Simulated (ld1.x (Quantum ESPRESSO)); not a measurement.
# Pseudopotential generation for potassium: ultrasoft, PBE

Task: generate the file, and judge it by its errors in other configurations, its logarithmic derivatives, its ghosts and its cutoff.

Program: ld1.x (Quantum ESPRESSO) 7.5. Reference atom: PBE, scalar-relativistic, spherical and spin-unpolarised. All values are calculated.

### Step 1. The design

The settings as typed:

| Quantity | Value |
| --- | --- |
| element | potassium (K, Z = 19) |
| type | ultrasoft |
| frozen core | [Ne] |
| valence charge | 9 |
| reference configuration | 3s2 3p6 3d0 4s0 4p0 (charge +1) |
| partial waves | 3s (bound): rcut 1.70, rcutus 2.35 bohr; 4s (bound, empty): rcut 1.70, rcutus 2.35 bohr; 3p (bound): rcut 1.95, rcutus 2.35 bohr; 4p (bound, empty): rcut 1.95, rcutus 2.35 bohr; 3d (bound, empty): rcut 2.30, rcutus 3.00 bohr; 3d channel at 0.1 Ry: rcut 2.30, rcutus 3.00 bohr |
| local potential | all-electron potential smoothed inside 2.10 bohr (lloc = -1) |
| core correction | Bessel-smoothed model core inside 1.85 bohr |
| augmentation charge | PSQ, radius 1.75 bohr |

The nodes and maxima of the atom's own shells, from an earlier all-electron run, set the scale for the radii.

All-electron outer shells of the reference configuration (PBE, scalar-relativistic, ld1.x):

```
shell  level (eV)  outermost node (bohr)  outermost maximum (bohr)
   2s     -359.57                   0.11                      0.32
   2p     -286.28                      –                      0.26
   3s      -41.45                   0.48                      1.08
   3p      -24.88                   0.45                      1.15
   4s       -6.22                   1.56                      3.51
   3d       -3.81                      –                      1.76
   4p       -3.75                   1.81                      4.34
```

### Step 2. Generating the potential

K.in

```
 &input
   title='K', zed=19., rel=1, dft='PBE', iswitch=3,
   config='[Ar] 3d0 4s0 4p0',
   nld=3, rlderiv=3.25, eminld=-5.0, emaxld=5.0, deld=0.02
 /
 &inputp
   pseudotype=3, tm=.true., lloc=-1, rcloc=2.10,
   nlcc=.true., new_core_ps=.true., rcore=1.85,
   which_augfun='PSQ', rmatch_augfun=1.75,
   file_pseudopw='K.UPF', file_wfcaegen='ae.wfc', file_wfcncgen='nc.wfc', file_beta='beta', file_chi='chi', file_wfcusgen='us.wfc'
 /
6
3S  1  0   2.00   0.00  1.70  2.35  0.0
4S  2  0   0.00   0.00  1.70  2.35  0.0
3P  2  1   6.00   0.00  1.95  2.35  0.0
4P  3  1   0.00   0.00  1.95  2.35  0.0
3D  3  2   0.00   0.00  2.30  3.00  0.0
3D  3  2   0.00   0.10  2.30  3.00  0.0
 &test
   configts(1)='3s2 3p6 3d0 4s0 4p0'
 /
```

On the command line:

```bash
$ ld1.x < K.in > K.out
```

Output in K.out (without the banner and most projector matrices):

```text
     Program LD1 v.7.5
     --------------------------- All-electron run ----------------------------

     K
     scalar relativistic calculation

     atomic number is 19.00
     dft =PBE   lsd =0 sic =0 latt =0  beta=0.20 tr2=1.0E-14
     Exchange-correlation= PBE
                           (   1   4   3   4   0   0   0)
     mesh =1165 r(mesh) = 100.03909 a.u. xmin = -7.00 dx = 0.01250
     1 Ry =  13.60569312 eV, c = 137.03599908

     n l     nl                  e(Ry)          e(Ha)          e(eV)
     1 0     1S 1( 2.00)      -259.3348      -129.6674     -3528.4300
     2 0     2S 1( 2.00)       -26.4279       -13.2140      -359.5705
     2 1     2P 1( 6.00)       -21.0415       -10.5207      -286.2842
     3 0     3S 1( 2.00)        -3.0467        -1.5233       -41.4523
     3 1     3P 1( 6.00)        -1.8290        -0.9145       -24.8841
     3 2     3D 1( 0.00)        -0.2800        -0.1400        -3.8099
     4 0     4S 1( 0.00)        -0.4568        -0.2284        -6.2149
     4 1     4P 1( 0.00)        -0.2757        -0.1379        -3.7514

     final scf error:  6.2E-15 reached in  24 iterations

     Etot =   -1203.858303 Ry,    -601.929152 Ha,  -16379.326636 eV

     Ekin =    1211.090773 Ry,     605.545387 Ha,   16477.729406 eV
     Encl =   -2857.000917 Ry,   -1428.500459 Ha,  -38871.477736 eV
     Eh   =     508.549476 Ry,     254.274738 Ha,    6919.168105 eV
     Exc  =     -66.497635 Ry,     -33.248817 Ha,    -904.746412 eV

     normalization and overlap integrals

     s(1S/1S) =  1.000000  <r> =   0.0811  <r2> =    0.0088  r(max) =   0.0533
     s(2S/2S) =  1.000000  <r> =   0.3876  <r2> =    0.1781  r(max) =   0.3184
     s(2P/2P) =  1.000000  <r> =   0.3505  <r2> =    0.1524  r(max) =   0.2640
     s(3S/3S) =  1.000000  <r> =   1.2667  <r2> =    1.8574  r(max) =   1.0839
     s(3P/3P) =  1.000000  <r> =   1.4265  <r2> =    2.4137  r(max) =   1.1538
     s(3D/3D) =  1.000000  <r> =   3.0140  <r2> =   12.1131  r(max) =   1.7648
     s(4S/4S) =  1.000000  <r> =   4.0467  <r2> =   18.6473  r(max) =   3.5098
     s(4P/4P) =  1.000000  <r> =   5.2040  <r2> =   31.2087  r(max) =   4.3408

     ------------------------ End of All-electron run ------------------------

     --------------------- Generating US pseudopotential ---------------------

      Generating local potential from pseudized AE potential:
      Matching radius rcloc =   2.1000

      Local pseudo, rcloc= 2.076 Estimated cut-off energy=     5.54 Ry

      Computing core charge for nlcc:

       r > 1.86 : true rho core
      Core charge pseudized with two Bessel functions
      Integrated core pseudo-charge :   0.01
      Wfc-us  3S rcutus= 2.353  Estimated cut-off energy=     9.99 Ry
      Wfc-us  4S rcutus= 2.353  Estimated cut-off energy=    20.76 Ry
      Wfc-us  3P rcutus= 2.353  Estimated cut-off energy=    15.15 Ry
      Wfc-us  4P rcutus= 2.353  Estimated cut-off energy=    28.55 Ry
      Wfc-us  3D rcutus= 3.021  Estimated cut-off energy=    12.37 Ry
      Wfc-us  3D rcutus= 3.021  Estimated cut-off energy=    16.25 Ry

     Q pseudized with Bessel functions
     Expected ecutrho=     123.0745 due to l1=  2   l2=  2

     ------------------- End of pseudopotential generation -------------------

     [... the all-electron block is printed once more ...]


     Computing logarithmic derivative in   3.23598
     Computing logarithmic derivative in   3.23598
     Computing the partial wave expansion
     R is outside the sphere for l=    0 j= 0.00
     R is outside the sphere for l=    0 j= 0.00
     R is outside the sphere for l=    1 j= 0.00
     R is outside the sphere for l=    1 j= 0.00
     R is outside the sphere for l=    2 j= 0.00
     R is outside the sphere for l=    2 j= 0.00

     ---------------------- Testing the pseudopotential ----------------------

     K
     scalar relativistic calculation

     atomic number is 19.00   valence charge is  9.00
     dft =PBE   lsd =0 sic =0 latt =0  beta=0.20 tr2=1.0E-14
     mesh =1165 r(mesh) = 100.03909 xmin = -7.00 dx = 0.01250

     n l     nl             e AE (Ry)        e PS (Ry)    De AE-PS (Ry)
     1 0     3S   1( 2.00)       -3.04669       -3.04669       -0.00000
     2 1     3P   1( 6.00)       -1.82895       -1.82895        0.00000
     3 2     3D   1( 0.00)       -0.28002       -0.28002        0.00000
     2 0     4S   1( 0.00)       -0.45678       -0.45678       -0.00000
     3 1     4P   1( 0.00)       -0.27572       -0.27572       -0.00000

     eps = 3.0E-15  iter =  3

     Etot =   -1203.858303 Ry,    -601.929152 Ha,  -16379.326636 eV
     Etotps =   -56.376391 Ry,     -28.188196 Ha,    -767.039881 eV

     Ekin =      12.155567 Ry,       6.077783 Ha,     165.384912 eV
     Encl =    -105.187613 Ry,     -52.593806 Ha,   -1431.150381 eV
     Ehrt =      41.757487 Ry,      20.878743 Ha,     568.139553 eV
     Ecxc =      -8.265723 Ry,      -4.132861 Ha,    -112.460886 eV
     (Ecc =      -0.001321 Ry,      -0.000661 Ha,      -0.017978 eV)
     Epseu=       3.163890 Ry,       1.581945 Ha,      43.046921 eV

     ---------------------- End of pseudopotential test ----------------------
```

Wall time 1.9 s (1 thread of Neoverse-V1, shared host). This counts the later configuration tests of the new file too.

All-electron and pseudo partial waves u(r) = r·R(r), from the program's wave files:

```csv
r (bohr),3s AE,3s PS,4p AE,4p PS
0.150,-0.2332,0.2038,0.1074,-0.0239
0.300,-0.4766,0.3959,0.0929,-0.0897
0.450,-0.1005,0.5653,-0.0058,-0.1817
0.600,0.3712,0.7035,-0.1063,-0.2781
0.750,0.7218,0.8042,-0.1767,-0.3569
0.900,0.9170,0.8646,-0.2118,-0.4010
1.050,0.9829,0.8849,-0.2156,-0.4022
1.200,0.9610,0.8687,-0.1956,-0.3623
1.350,0.8878,0.8216,-0.1591,-0.2910
1.500,0.7899,0.7516,-0.1123,-0.2026
1.650,0.6846,0.6670,-0.0596,-0.1114
1.800,0.5821,0.5764,-0.0044,-0.0277
1.950,0.4880,0.4871,0.0511,0.0438
2.100,0.4046,0.4048,0.1051,0.1040
2.250,0.3327,0.3327,0.1567,0.1566
2.400,0.2717,0.2717,0.2051,0.2051
2.550,0.2208,0.2208,0.2499,0.2499
2.700,0.1785,0.1785,0.2908,0.2908
2.850,0.1439,0.1439,0.3276,0.3276
3.000,0.1156,0.1156,0.3603,0.3603
3.150,0.0927,0.0927,0.3889,0.3889
3.300,0.0740,0.0740,0.4133,0.4133
3.450,0.0590,0.0590,0.4336,0.4336
3.600,0.0469,0.0469,0.4502,0.4502
3.750,0.0373,0.0373,0.4631,0.4631
3.900,0.0295,0.0295,0.4726,0.4726
```

### Step 3. Testing the new file in other configurations

K.test.in

```
 &input
   title='K', zed=19., rel=1, dft='PBE', iswitch=2,
   config='[Ar] 3d0 4s0 4p0'
 /
 &test
   file_pseudo='K.UPF', nconf=8,
   configts(1)='3s2 3p6 3d0 4s0 4p0',
   configts(2)='3s2 3p6 3d0 4s1 4p0',
   configts(3)='3s2 3p6 3d0 4s0.5 4p0',
   configts(4)='3s2 3p6 3d0 4s0 4p1',
   configts(5)='3s2 3p6 3d1 4s0 4p0',
   configts(6)='3s2 3p5 3d0 4s1 4p0',
   configts(7)='3s2 3p6 3d0.5 4s0.5 4p0',
   configts(8)='3s1 3p6 3d0 4s1 4p0'
 /
```

On the command line:

```bash
$ ld1.x < K.test.in > K.test.out
```

K.test.out, the pseudopotential blocks, each with the warnings that came before it:

```text
     ---------------------- Testing the pseudopotential ----------------------

     K
     scalar relativistic calculation

     atomic number is 19.00   valence charge is  9.00
     dft =PBE   lsd =0 sic =0 latt =0  beta=0.20 tr2=1.0E-14
     mesh =1165 r(mesh) = 100.03909 xmin = -7.00 dx = 0.01250

     n l     nl             e AE (Ry)        e PS (Ry)    De AE-PS (Ry)
     1 0     3S   1( 2.00)       -3.04669       -3.04669       -0.00000
     2 1     3P   1( 6.00)       -1.82895       -1.82895        0.00000
     3 2     3D   1( 0.00)       -0.28002       -0.28002        0.00000
     2 0     4S   1( 0.00)       -0.45678       -0.45678       -0.00000
     3 1     4P   1( 0.00)       -0.27572       -0.27572       -0.00000

     eps = 3.0E-15  iter =  3

     Etot =   -1203.858303 Ry,    -601.929152 Ha,  -16379.326636 eV
     Etotps =   -56.376391 Ry,     -28.188196 Ha,    -767.039881 eV

     Ekin =      12.155567 Ry,       6.077783 Ha,     165.384912 eV
     Encl =    -105.187613 Ry,     -52.593806 Ha,   -1431.150381 eV
     Ehrt =      41.757487 Ry,      20.878743 Ha,     568.139553 eV
     Ecxc =      -8.265723 Ry,      -4.132861 Ha,    -112.460886 eV
     (Ecc =      -0.001321 Ry,      -0.000661 Ha,      -0.017978 eV)
     Epseu=       3.163890 Ry,       1.581945 Ha,      43.046921 eV

     ---------------------- End of pseudopotential test ----------------------

     ---------------------- Testing the pseudopotential ----------------------

     K
     [...]
     n l     nl             e AE (Ry)        e PS (Ry)    De AE-PS (Ry)
     1 0     3S   1( 2.00)       -2.59765       -2.59772        0.00007
     2 1     3P   1( 6.00)       -1.38276       -1.38289        0.00013
     3 2     3D   1( 0.00)        0.00000        0.00000        0.00000
     2 0     4S   1( 1.00)       -0.17044       -0.17043       -0.00001
     3 1     4P   1( 0.00)       -0.05913       -0.05915        0.00001

     eps = 2.8E-15  iter = 14

     Etot =   -1204.175386 Ry,    -602.087693 Ha,  -16383.640768 eV
     Etotps =   -56.693472 Ry,     -28.346736 Ha,    -771.353982 eV
     dEtot_ae =      -0.317083 Ry
     dEtot_ps =      -0.317081 Ry,   Delta E=      -0.000002 Ry

     [...]
     ---------------------- End of pseudopotential test ----------------------

     ---------------------- Testing the pseudopotential ----------------------

     K
     [...]
     n l     nl             e AE (Ry)        e PS (Ry)    De AE-PS (Ry)
     1 0     3S   1( 2.00)       -2.80496       -2.80502        0.00006
     2 1     3P   1( 6.00)       -1.58916       -1.58925        0.00009
     3 2     3D   1( 0.00)       -0.11236       -0.11238        0.00002
     2 0     4S   1( 0.50)       -0.31483       -0.31482       -0.00001
     3 1     4P   1( 0.00)       -0.17550       -0.17551        0.00001

     eps = 5.5E-15  iter = 10

     Etot =   -1204.054743 Ry,    -602.027371 Ha,  -16381.999332 eV
     Etotps =   -56.572831 Ry,     -28.286416 Ha,    -769.712582 eV
     dEtot_ae =      -0.196440 Ry
     dEtot_ps =      -0.196440 Ry,   Delta E=       0.000000 Ry

     [...]
     ---------------------- End of pseudopotential test ----------------------

     ---------------------- Testing the pseudopotential ----------------------

     K
     [...]
     n l     nl             e AE (Ry)        e PS (Ry)    De AE-PS (Ry)
     1 0     3S   1( 2.00)       -2.70644       -2.70621       -0.00023
     2 1     3P   1( 6.00)       -1.48995       -1.48991       -0.00004
     3 2     3D   1( 0.00)       -0.03349       -0.03352        0.00003
     2 0     4S   1( 0.00)       -0.21941       -0.21942        0.00002
     3 1     4P   1( 1.00)       -0.10196       -0.10197        0.00001

     eps = 8.7E-15  iter =  7

     Etot =   -1204.061261 Ry,    -602.030630 Ha,  -16382.088016 eV
     Etotps =   -56.579355 Ry,     -28.289677 Ha,    -769.801339 eV
     dEtot_ae =      -0.202958 Ry
     dEtot_ps =      -0.202963 Ry,   Delta E=       0.000006 Ry

     [...]
     ---------------------- End of pseudopotential test ----------------------

     ---------------------- Testing the pseudopotential ----------------------

     K
     [...]
     n l     nl             e AE (Ry)        e PS (Ry)    De AE-PS (Ry)
     1 0     3S   1( 2.00)       -2.70653       -2.70687        0.00034
     2 1     3P   1( 6.00)       -1.49205       -1.49219        0.00014
     3 2     3D   1( 1.00)       -0.04608       -0.04608       -0.00000
     2 0     4S   1( 0.00)       -0.22758       -0.22758        0.00000
     3 1     4P   1( 0.00)       -0.10951       -0.10953        0.00002

     eps = 4.3E-15  iter = 12

     Etot =   -1203.994835 Ry,    -601.997418 Ha,  -16381.184247 eV
     Etotps =   -56.512909 Ry,     -28.256454 Ha,    -768.897291 eV
     dEtot_ae =      -0.136532 Ry
     dEtot_ps =      -0.136517 Ry,   Delta E=      -0.000015 Ry

     [...]
     ---------------------- End of pseudopotential test ----------------------

     Warning: n=1, l=0 expected 0 nodes, found 1
     Warning: n=2, l=1 expected 0 nodes, found 1
     ---------------------- Testing the pseudopotential ----------------------

     K
     [...]
     n l     nl             e AE (Ry)        e PS (Ry)    De AE-PS (Ry)
     1 0     3S   1( 2.00)       -3.56091       -3.55244       -0.00847  !
     2 1     3P   1( 5.00)       -2.30865       -2.30066       -0.00798  !
     3 2     3D   1( 0.00)       -0.59983       -0.59581       -0.00402
     2 0     4S   1( 1.00)       -0.63218       -0.63163       -0.00056
     3 1     4P   1( 0.00)       -0.42433       -0.42654        0.00221

     eps = 6.4E-16  iter = 21

     Etot =   -1202.343089 Ry,    -601.171544 Ha,  -16358.711095 eV
     Etotps =   -54.864460 Ry,     -27.432230 Ha,    -746.469008 eV
     dEtot_ae =       1.515214 Ry
     dEtot_ps =       1.511931 Ry,   Delta E=       0.003283 Ry

     [...]
     ---------------------- End of pseudopotential test ----------------------

     ---------------------- Testing the pseudopotential ----------------------

     K
     [...]
     n l     nl             e AE (Ry)        e PS (Ry)    De AE-PS (Ry)
     1 0     3S   1( 2.00)       -2.67148       -2.67164        0.00016
     2 1     3P   1( 6.00)       -1.45649       -1.45662        0.00013
     3 2     3D   1( 0.50)       -0.02812       -0.02813        0.00001
     2 0     4S   1( 0.50)       -0.21090       -0.21091        0.00000
     3 1     4P   1( 0.00)       -0.09235       -0.09237        0.00002

     eps = 6.4E-15  iter = 13

     Etot =   -1204.085881 Ry,    -602.042940 Ha,  -16382.422985 eV
     Etotps =   -56.603965 Ry,     -28.301983 Ha,    -770.136178 eV
     dEtot_ae =      -0.227577 Ry
     dEtot_ps =      -0.227574 Ry,   Delta E=      -0.000004 Ry

     [...]
     ---------------------- End of pseudopotential test ----------------------

     ---------------------- Testing the pseudopotential ----------------------

     K
     [...]
     n l     nl             e AE (Ry)        e PS (Ry)    De AE-PS (Ry)
     1 0     3S   1( 1.00)       -3.60095       -3.59435       -0.00660  !
     2 1     3P   1( 6.00)       -2.34480       -2.33703       -0.00777  !
     3 2     3D   1( 0.00)       -0.62306       -0.61736       -0.00569  !
     2 0     4S   1( 1.00)       -0.63555       -0.63510       -0.00044
     3 1     4P   1( 0.00)       -0.42586       -0.42986        0.00400

     eps = 2.7E-15  iter = 20

     Etot =   -1201.088869 Ry,    -600.544435 Ha,  -16341.646569 eV
     Etotps =   -53.609904 Ry,     -26.804952 Ha,    -729.399901 eV
     dEtot_ae =       2.769434 Ry
     dEtot_ps =       2.766488 Ry,   Delta E=       0.002946 Ry

     [...]
     ---------------------- End of pseudopotential test ----------------------
```

Excitation and ionisation energies from 3s2 3p6 3d0 4s0 4p0, with the error of the potential. A star marks tests that logged a warning.

| valence configuration | charge | ΔE all-electron (eV) | error AE − PS (meV) |
| --- | --- | --- | --- |
| 3s2 3p6 3d0 4s1 4p0 | 0 | -4.314 | 0.0 |
| 3s2 3p6 3d0 4s0.5 4p0 | +0.5 | -2.673 | 0.0 |
| 3s2 3p6 3d0 4s0 4p1 | 0 | -2.761 | +0.1 |
| 3s2 3p6 3d1 4s0 4p0 | 0 | -1.858 | -0.2 |
| 3s2 3p5 3d0 4s1 4p0 * | +1 | 20.616 | +45 |
| 3s2 3p6 3d0.5 4s0.5 4p0 | 0 | -3.096 | -0.1 |
| 3s1 3p6 3d0 4s1 4p0 | +1 | 37.680 | +40 |

### Step 4. Logarithmic derivatives

Taken from the files of the generation run. The phase is arctan(r·u′/u) with u = r·R, unwrapped, with energies in Ry. A pole is an energy at which the radial function vanishes at the test radius. The pseudo phase is shifted by a multiple of π to meet the all-electron one at the reference energy. Levels narrower than the energy grid can be missing from the poles. Left out: s, where the overlap operator is not positive , so their phases aren't trusted. The last column is the largest difference on the grid between −1 and +1 Ry.

| channel | radius (bohr) | reference (Ry) | poles AE | poles PS | window around the reference with phases within 0.05 rad (Ry) | largest difference near zero (rad) |
| --- | --- | --- | --- | --- | --- | --- |
| p | 3.24 | -0.28 | -1.77, 2.05 | -1.77, 1.70, 4.86 | below 1.7 | 0.027 |
| d | 3.24 | -0.28 | 0.10, 3.12 | 0.10, 3.44 | below 1.2 | 0.010 |

Phases (rad) along the scan:

| E (Ry) | p AE | p PS | d AE | d PS |
| --- | --- | --- | --- | --- |
| -5.00 | 1.421 | 1.421 | 1.429 | 1.429 |
| -4.48 | 1.410 | 1.410 | 1.420 | 1.420 |
| -3.96 | 1.397 | 1.397 | 1.409 | 1.410 |
| -3.44 | 1.380 | 1.380 | 1.397 | 1.397 |
| -2.92 | 1.355 | 1.354 | 1.380 | 1.380 |
| -2.40 | 1.306 | 1.305 | 1.358 | 1.358 |
| -1.88 | -0.159 | -0.161 | 1.324 | 1.325 |
| -1.36 | -1.810 | -1.811 | 1.267 | 1.267 |
| -0.84 | -1.931 | -1.931 | 1.127 | 1.127 |
| -0.32 | -2.178 | -2.178 | -0.201 | -0.201 |
| 0.20 | -3.192 | -3.204 | -1.648 | -1.648 |
| 0.72 | -4.297 | -4.321 | -1.942 | -1.940 |
| 1.24 | -4.563 | -4.594 | -2.864 | -2.811 |
| 1.76 | -4.672 | -4.726 | -4.287 | -4.245 |
| 2.28 | -4.741 | -4.875 | -4.562 | -4.535 |
| 2.80 | -4.802 | -5.746 | -4.668 | -4.641 |
| 3.32 | -4.875 | -7.587 | -4.736 | -4.701 |
| 3.84 | -5.007 | -7.753 | -4.798 | -4.747 |
| 4.36 | -5.449 | -7.816 | -4.880 | -4.787 |
| 4.88 | -7.084 | -7.855 | -5.051 | -4.833 |

### Step 5. Plane-wave convergence, by spherical Bessel functions

This step uses the generator's waves and projectors in a separate script. Basis: spherical Bessel functions vanishing at 20 bohr, q² up to the cutoff; potential fixed at the reference.

No cutoffs are read. The overlap operator is not positive in s (lowest eigenvalue -0.020), so the test is not defined there. The ghost test is not conclusive.

### Step 6. What came out

| quantity | value |
| --- | --- |
| cutoffs | not determined |
| bound ghosts | not determined |
| largest test error (AE − PS) | +45 meV, for 3s2 3p5 3d0 4s1 4p0 (this test logged a warning) |
| largest phase difference near zero energy, channels read | 0.027 rad |
| lowest eigenvalue of the overlap (Bessel basis) | -0.020 (s) |
| density cutoff estimated by the generator | 123 Ry |

The overlap operator is not positive definite in s, so a plane-wave run would break down once the basis is large enough. By total energies transferability is fair: the largest error is 45 meV on 20.6 eV, for 3s2 3p5 3d0 4s1 4p0. No cutoffs are read. Ghosts could not be judged. Near zero energy the phases of the channels with partial waves that could be evaluated agree within 0.027 rad. These are tests on the free atom; a crystal test is still owed.
